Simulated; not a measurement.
# InSb: the cost of one run

Method: DFT PBE+D3(BJ), scalar-relativistic, plane waves, PAW.

9 further runs of the same task are left out: 1 that didn't finish, 8 set aside as unsound or not needed.

## 1. Starting point

The structure is trigonal, space group P3m1 (No. 156). Conventional cell: a = 4.645 Å, b = 4.645 Å, c = 28.000 Å, α = 90.00°, β = 90.00°, γ = 120.00°. In (site symmetry 3m) is surrounded by 3 Sb at 2.79 Å. Sb (site symmetry 3m) has 3 In at 2.79 Å as nearest neighbours.

Coordinates:

```
In Sb
1.0
     4.64532    0.00000    0.00000
    -2.32266    4.02297    0.00000
     0.00000    0.00000   28.00000
In Sb
1 1
Cartesian
  0.0000 2.6820 14.3873
  2.3227 1.3410 13.6127
```

This sheet was relaxed beforehand with the same method; its gap on the mesh is 0.76 eV.

## 3. The grid

Atoms count from 1 in the order of the input.

The upper layer of a bilayer is slid over the lower one; relaxed at each slide: nothing; the origin of the map has Sb4 above In1; the distance between the facing planes is held at 4.20 Å.

- slide of the upper layer along the first cell vector, from Sb4 above In1: 9 values from 0.000 to 0.889, periodic
- slide of the upper layer along the second cell vector, from Sb4 above In1: 9 values from 0.000 to 0.889, periodic

Nothing else is relaxed. Points are written as (first, second).

The two vectors of the plane (Å): (4.645, 0.000, 0.000); (-2.323, 4.023, 0.000).

(The set-up runs are not shown.)

## 4. The run at (2/9, 4/9) of the map's two axes

Input file input.yaml:

```yaml
crystal:
  lattice:
    - [4.6453220953, 0.0, 0.0]
    - [-2.3226610477, 4.0229669433, 0.0]
    - [0.0, 0.0, 19.0491157136]
  atoms:
    - { symbol: In, position: [0.3333333333, 0.6666666667, 0.2768925307] }
    - { symbol: Sb, position: [0.6666666667, 0.3333333333, 0.2362314381] }
    - { symbol: In, position: [0.8888888889, 0.7777777778, 0.5380362988] }
    - { symbol: Sb, position: [0.5555555556, 1.1111111111, 0.4973752062] }
basis:
  ecutwfc: 420
kpoints:
  mp_grid: { grid: [6, 6, 1] }
hamiltonian:
  xc: pbe
  pseudopotentials: { kind: paw, paw: { folder: soft_1 } }
  dispersion: d3bj
scf:
  occupations: { method: gaussian, width: 0.05 }
output:
  forces: true
  eigenvalues: true
efield:
  axis: 3
  dipole_correction: true
  ramp_width: 0.04
```

On the command line:

```bash
$ dft run input.yaml --threads 1 --pin off --max-ram 3072MiB --backend cpu --events-out ev --progress --plain --runs-dir out
```

What time and memory should one allow on 1 thread of Arm Neoverse V2, shared host?

About 12 s, with a peak of 0.48 GiB.
